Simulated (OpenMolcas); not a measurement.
# MoCl4O− (SMILES [O]=[Mo-]([Cl])([Cl])([Cl])[Cl]): a chain of runs

Aim: a series of 9 runs (ROHF/ANO-R0, CASSCF(1,5)/ANO-R1, CASPT2[IPEA 0](1,5)/ANO-R1, PC-NEVPT2(1,5)/ANO-R1, MC-PDFT[trevPBE](1,5)/ANO-R1, SC-NEVPT2(1,5)/ANO-R1, CASPT2(1,5)/ANO-R1) of MoCl4O−. 

The results are computed with OpenMolcas 26.06.

1 further run of the same task is left out (it didn't finish).

### Step 1. Starting point

MoCl4O−: 6 atoms, total charge -1, spin state doublet. SMILES: `[O]=[Mo-]([Cl])([Cl])([Cl])[Cl]`. Geometry: a GFN2-xTB relaxation, a rough one for these elements and not checked as a minimum.

Bond lengths: Mo1–O2 1.642 Å, Mo1–Cl3 2.353 Å, Mo1–Cl4 2.353 Å, Mo1–Cl5 2.352 Å, Mo1–Cl6 2.353 Å. Angles: O2–Mo1–Cl3 108.5°, O2–Mo1–Cl4 108.5°, O2–Mo1–Cl5 108.6°, O2–Mo1–Cl6 108.5°, Cl3–Mo1–Cl4 84.2°, Cl3–Mo1–Cl5 142.9°, Cl3–Mo1–Cl6 84.2°, Cl4–Mo1–Cl5 84.2°, Cl4–Mo1–Cl6 143.0°, Cl5–Mo1–Cl6 84.2°.

### Step 2. The energy at ROHF/ANO-R0 (sfX2C) (run 1)

The input, input.xyz:

```xyz
6

Mo    -0.000120    -0.000720     0.224630
O      0.000580    -0.006670     1.866760
Cl     2.230610     0.014040    -0.523940
Cl    -0.013010     2.232990    -0.514220
Cl    -2.230240    -0.010480    -0.523020
Cl     0.012180    -2.229160    -0.530210
```

The input, step1.input:

```
&GATEWAY
 Coord=input.xyz
 Basis=ANO-R0
 Group=NoSym

&SEWARD

&SCF
 UHF
 Charge=-1
 Spin=2
 PrOrbitals=1

&RASSCF
 FileOrb=$Project.UnaOrb
 Spin=2
 Nactel=1 0 0
 Inactive=59
 Ras2=1
 OutOrbitals=Canonical
 OrbListing=NoCore
```

Launch:

```
$ export MOLCAS_MEM=1860
$ pymolcas step1.input > step1.log
```

Log:

```text
--- Start Module: gateway ---
[...]
--- Stop Module: gateway /rc=_RC_ALL_IS_WELL_ ---
[...]
      Basis functions           65
[...]
--- Start Module: scf ---
[...]
       Convergence after  41 Iterations
[...]
::    Total SCF energy                              -5964.6296108674
[...]
      Total spin, S                                     0.7465885785
[...]
--- Stop Module: scf /rc=_RC_ALL_IS_WELL_ ---
[...]
--- Start Module: rasscf ---
[...]
      Number of active orbitals                  1
[...]
      Spin quantum number                      0.5
[...]
      Active orbitals                            1
[...]
      Number of CSFs                             1
[...]
      Number of root(s) required                 1
[...]
      Convergence after 13 iterations
[...]
      printout of CI-coefficients larger than  0.05 for root  1
      energy=   -5964.617793
      conf/sym  1     Coeff  Weight
             1  u   1.00000 1.00000
      Natural orbitals and occupation numbers for root  1
      sym 1:   1.000000
      ************************************************************************************************************************
      *                                                    Final results                                                     *
[...]
::    RASSCF root number  1 Total energy:  -5964.61779339
[...]
      Total electronic charge=  119.000000
      Total            charge=   -1.000000
[...]
      Dipole Moment (debye):
      Origin of the operator (angstrom)=   -0.0001    0.0003   -0.0839
                   X= -3.3391E-03               Y= -1.1032E-02               Z=  3.2942E+00           Total=  3.2942E+00
      Center of Charge (angstrom)
[...]
--- Stop Module: rasscf /rc=_RC_ALL_IS_WELL_ ---
[...]
```

It took 10 s on 1 thread of AMD EPYC 9R45 (Zen 5), shared host; peak memory 0.45 GiB.

### Step 3. The excited states at CASSCF(1,5)/ANO-R1 (sfX2C, RICD fitting, 5 states averaged) (run 2)

input.xyz is that of step 2.

The input, step2.inp:

```
>>> EXPORT MOLCAS_PRINT=2

&GATEWAY
 Coord=input.xyz
 Basis=ANO-R0
 Group=NoSym

&SEWARD

&RASSCF
 FileOrb=$CurrDir/step1.RasOrb
 Spin=2
 Nactel=1 0 0
 Inactive=59
 Ras2=5
 CIRoot=5 5 1
 OrbListing=Nothing
>>> COPY $Project.RunFile RUNFIL1
>>> COPY $Project.RasOrb INPORB

&GATEWAY
 Coord=input.xyz
 Basis=ANO-R1
 Group=NoSym
 RICD

&SEWARD
>>> COPY $Project.RunFile RUNFIL2

&EXPBAS

&RASSCF
 FileOrb=$Project.ExpOrb
 Spin=2
 Nactel=1 0 0
 Inactive=59
 Ras2=5
 CIRoot=5 5 1
 OrbListing=NoCore
 OrbAppear=Compact
```

Launch:

```
$ export MOLCAS_MEM=1860
$ pymolcas step2.inp > step2.log
```

Log (excerpt; [...] marks lines left out):

```text
--- Start Module: gateway ---
[...]
--- Stop Module: gateway /rc=_RC_ALL_IS_WELL_ ---
[...]
      Basis functions           65
[...]
      Number of active orbitals                  5
[...]
      Spin quantum number                      0.5
[...]
      Active orbitals                            5
[...]
      Number of CSFs                             5
[...]
      Number of root(s) required                 5
[...]
      Convergence after 17 iterations
[...]
      printout of CI-coefficients larger than  0.05 for root  1
      energy=   -5964.606926
      conf/sym  11111     Coeff  Weight
             1  u0000   0.78789 0.62077
             2  0u000   0.54686 0.29905
             3  00u00  -0.06204 0.00385
             4  000u0   0.27627 0.07633
[...]
      Natural orbitals and occupation numbers for root  1
      sym 1:   1.000000   0.000000  -0.000000   0.000000  -0.000000
      Natural orbitals and occupation numbers for root  2
      sym 1:   0.000000   1.000000   0.000000   0.000000  -0.000000
      Natural orbitals and occupation numbers for root  3
      sym 1:   0.000000   0.000000   1.000000  -0.000000  -0.000000
[...]
::    RASSCF root number  1 Total energy:  -5964.60692580
::    RASSCF root number  2 Total energy:  -5964.51538906
[...]
      Basis functions          126
[...]
--- Start Module: expbas ---
[...]
      Convergence after 17 iterations
[...]
      Natural orbitals and occupation numbers for root  2
      sym 1:   1.000000  -0.000000  -0.000000   0.000000   0.000000
      Natural orbitals and occupation numbers for root  3
      sym 1:   1.000000  -0.000000  -0.000000   0.000000  -0.000000
      Natural orbitals and occupation numbers for root  4
      sym 1:  -0.000000   1.000000  -0.000000  -0.000000   0.000000
      Natural orbitals and occupation numbers for root  5
      sym 1:   0.000000  -0.000000  -0.000000  -0.000000   1.000000
      ************************************************************************************************************************
      *                                                    Final results                                                     *
[...]
::    RASSCF root number  2 Total energy:  -5965.05577682
::    RASSCF root number  3 Total energy:  -5965.05571385
::    RASSCF root number  4 Total energy:  -5965.02917382
::    RASSCF root number  5 Total energy:  -5964.98139772
[...]
      Total electronic charge=  119.000000
      Total            charge=   -1.000000
[...]
```

Wall time 26 s (1 thread of AMD EPYC 9R45 (Zen 5), shared host); peak memory 0.45 GiB.

The roots found:

```tsv
excited state	energy (eV)
1	2.298
2	2.300
3	3.022
4	4.322
```

### Step 4. A calculation of the kind “magnetism” at CASSCF(1,5)/ANO-R1 (sfX2C, RICD fitting, multiplet size 2, 5 states averaged) (run 3)

input.xyz is that of step 3.

The input, step3.input:

```
* Cl4MoO CASSCF
&GATEWAY
COORD=input.xyz
BASIS=ANO-R1
GROUP=NoSym
RICD
AMFI
ANGMOM=0.0 0.0 0.0
&SEWARD
&RASSCF
FILEORB=$CurrDir/step2.RasOrb
SPIN=2
NACTEL=1 0 0
INACTIVE=59
RAS2=5
CIROOT=5 5 1
ORBLISTING=NoCore
ORBAPPEAR=Compact
>>> COPY $Project.JobIph JOB001
&RASSI
NROFJOBIPHS=1 all
SPINORBIT
MEES
EPRG=1.0
PROPERTIES=3
'ANGMOM' 1
'ANGMOM' 2
'ANGMOM' 3
&SINGLE_ANISO
MLTP=1
2
TINT=0 300 7
```

Launch:

```
$ export MOLCAS_MEM=1860
$ pymolcas step3.input > step3.log
```

Log (excerpt; [...] marks lines left out):

```text
--- Start Module: gateway ---
[...]
--- Stop Module: gateway /rc=_RC_ALL_IS_WELL_ ---
[...]
      Basis functions          126
[...]
      Number of active orbitals                  5
[...]
      Spin quantum number                      0.5
[...]
      Active orbitals                            5
[...]
      Number of CSFs                             5
[...]
      Number of root(s) required                 5
[...]
      Convergence after  4 iterations
[...]
      printout of CI-coefficients larger than  0.05 for root  1
      energy=   -5965.140235
      conf/sym  11111     Coeff  Weight
             1  u0000   0.85633 0.73330
             2  0u000   0.46960 0.22053
             3  00u00   0.17147 0.02940
             4  000u0   0.12949 0.01677
[...]
      Natural orbitals and occupation numbers for root  1
      sym 1:   1.000000   0.000000   0.000000   0.000000   0.000000
      Natural orbitals and occupation numbers for root  2
      sym 1:   0.000000   1.000000  -0.000000   0.000000  -0.000000
      Natural orbitals and occupation numbers for root  3
      sym 1:   0.000000  -0.000000   1.000000   0.000000   0.000000
      Natural orbitals and occupation numbers for root  4
      sym 1:   0.000000   0.000000   1.000000   0.000000  -0.000000
      Natural orbitals and occupation numbers for root  5
      sym 1:  -0.000000  -0.000000  -0.000000  -0.000000   1.000000
      ************************************************************************************************************************
      *                                                    Final results                                                     *
[...]
::    RASSCF root number  1 Total energy:  -5965.14023516
::    RASSCF root number  2 Total energy:  -5965.05577693
[...]
      Total electronic charge=  119.000000
      Total            charge=   -1.000000
[...]
      Dipole Moment (debye):
      Origin of the operator (angstrom)=   -0.0001    0.0003   -0.0839
                   X= -6.0453E-03               Y=  2.8896E-04               Z=  2.1072E-01           Total=  2.1081E-01
      Center of Charge (angstrom)
[...]
--- Start Module: rassi ---
[...]
::    SO-RASSI State    7     Total energy:   -5965.02894217482844
::    SO-RASSI State    8     Total energy:   -5965.02894217482844
::    SO-RASSI State    9     Total energy:   -5964.98129828148012
::    SO-RASSI State   10     Total energy:   -5964.98129828148012
[...]
--- Start Module: single_aniso ---
[...]
```

It took 14 s on 1 thread of AMD EPYC 9R45 (Zen 5), shared host; peak memory 0.28 GiB.

The roots found:

```tsv
excited state	energy (eV)	strength	label
1	2.298	0.0000	doublet
2	2.300	0.0000	doublet
3	3.022	0.0000	doublet
4	4.322	0.0000	doublet
```

Runs 4 to 8 aren't shown in full; the table further down has their settings and results.

### Step 5. The excited states at CASPT2(1,5)/ANO-R1 (sfX2C, RICD fitting, ipea shift 0.25 Eh, pt2 variant MS, 5 states averaged) (run 9)

input.xyz is that of step 4.

The input, step9.input:

```
* Cl4MoO CASPT2
>>> EXPORT MOLCAS_PRINT=2

&GATEWAY
 Coord=input.xyz
 Basis=ANO-R1
 Group=NoSym
 RICD

&SEWARD

&RASSCF
 FileOrb=$CurrDir/step2.RasOrb
 Spin=2
 Nactel=1 0 0
 Inactive=59
 Ras2=5
 CIRoot=5 5 1
 OrbListing=NoCore
 OrbAppear=Compact

&CASPT2
 Multistate=all
 IPEA=0.25
 Imaginary=0.3
 Convergence=0.0001
```

Launch:

```
$ export MOLCAS_MEM=1860
$ pymolcas step9.input > step9.log
```

Log:

```text
--- Start Module: gateway ---
[...]
--- Stop Module: gateway /rc=_RC_ALL_IS_WELL_ ---
[...]
      Basis functions          126
[...]
--- Start Module: rasscf ---
[...]
      Number of active orbitals                  5
[...]
      Spin quantum number                      0.5
[...]
      Active orbitals                            5
[...]
      Number of CSFs                             5
[...]
      Number of root(s) required                 5
[...]
      Convergence after  4 iterations
[...]
      printout of CI-coefficients larger than  0.05 for root  1
      energy=   -5965.140235
      conf/sym  11111     Coeff  Weight
             1  u0000   0.85633 0.73330
             2  0u000   0.46960 0.22053
             3  00u00   0.17147 0.02940
             4  000u0   0.12949 0.01677
[...]
      Natural orbitals and occupation numbers for root  1
      sym 1:   1.000000   0.000000   0.000000   0.000000   0.000000
      Natural orbitals and occupation numbers for root  2
      sym 1:   0.000000   1.000000  -0.000000   0.000000  -0.000000
      Natural orbitals and occupation numbers for root  3
      sym 1:   0.000000  -0.000000   1.000000   0.000000   0.000000
      Natural orbitals and occupation numbers for root  4
      sym 1:   0.000000   0.000000   1.000000   0.000000  -0.000000
      Natural orbitals and occupation numbers for root  5
      sym 1:  -0.000000  -0.000000  -0.000000  -0.000000   1.000000
      ************************************************************************************************************************
      *                                                    Final results                                                     *
[...]
::    RASSCF root number  1 Total energy:  -5965.14023516
::    RASSCF root number  2 Total energy:  -5965.05577693
[...]
      Total electronic charge=  119.000000
      Total            charge=   -1.000000
[...]
      Dipole Moment (debye):
      Origin of the operator (angstrom)=   -0.0001    0.0003   -0.0839
                   X= -6.0453E-03               Y=  2.8896E-04               Z=  2.1072E-01           Total=  2.1081E-01
      Center of Charge (angstrom)
[...]
--- Stop Module: rasscf /rc=_RC_ALL_IS_WELL_ ---
[...]
--- Start Module: caspt2 ---
[...]
::    MS-CASPT2 Root  2     Total energy:  -5966.22925654
::    MS-CASPT2 Root  3     Total energy:  -5966.22875857
::    MS-CASPT2 Root  4     Total energy:  -5966.21258573
::    MS-CASPT2 Root  5     Total energy:  -5966.16228631
[...]
--- Stop Module: caspt2 /rc=_RC_ALL_IS_WELL_ ---
[...]
```

Run time: 24 s. Hardware: 1 thread of AMD EPYC 9R45 (Zen 5), shared host; peak memory 0.28 GiB.

The roots found:

```tsv
excited state	energy (eV)
1	2.768
2	2.781
3	3.221
4	4.590
```

### Step 6. Overview of the runs

```tsv
run	level	integral approximation	task	energy (Eh)	wall time
1	ROHF/ANO-R0 (sfX2C)	none	energy	-5964.617793	10 s
2	CASSCF(1,5)/ANO-R1 (sfX2C, RICD fitting, 5 states averaged)	RICD	excited	-5965.140235	26 s
3	CASSCF(1,5)/ANO-R1 (sfX2C, RICD fitting, multiplet size 2, 5 states averaged)	RICD	magnetism	-5965.140235	14 s
4	CASPT2[IPEA 0](1,5)/ANO-R1 (sfX2C, RICD fitting, ipea shift 0 Eh, multiplet size 2, pt2 variant XMS, 5 states averaged)	RICD	magnetism	-5966.362669	22 s
5	PC-NEVPT2(1,5)/ANO-R1 (sfX2C, RICD fitting, pt2 variant QD-PC-NEVPT2, 5 states averaged)	RICD	excited	-5966.308269	22 s
6	MC-PDFT[trevPBE](1,5)/ANO-R1 (sfX2C, RICD fitting, 5 states averaged)	RICD	excited	-5970.119868	18 s
7	CASPT2[IPEA 0](1,5)/ANO-R1 (sfX2C, RICD fitting, ipea shift 0 Eh, pt2 variant SS)	RICD	energy	-5966.326545	21 s
8	SC-NEVPT2(1,5)/ANO-R1 (sfX2C, RICD fitting, pt2 variant SC-NEVPT2)	RICD	energy	-5966.293173	20 s
9	CASPT2(1,5)/ANO-R1 (sfX2C, RICD fitting, ipea shift 0.25 Eh, pt2 variant MS, 5 states averaged)	RICD	excited	-5966.330973	24 s
```

### Step 7. Outcome

```
                                                                    quantity           value
                  run 9, CASPT2(1,5)/ANO-R1: energy of the lowest of 5 roots  -5966.33097 Eh
run 9, CASPT2(1,5)/ANO-R1: lowest excitation energy within this active space         2.77 eV
```

In run 1 the basis is minimal, so the values are rough. All runs together took 3 min, the longest 26 s.
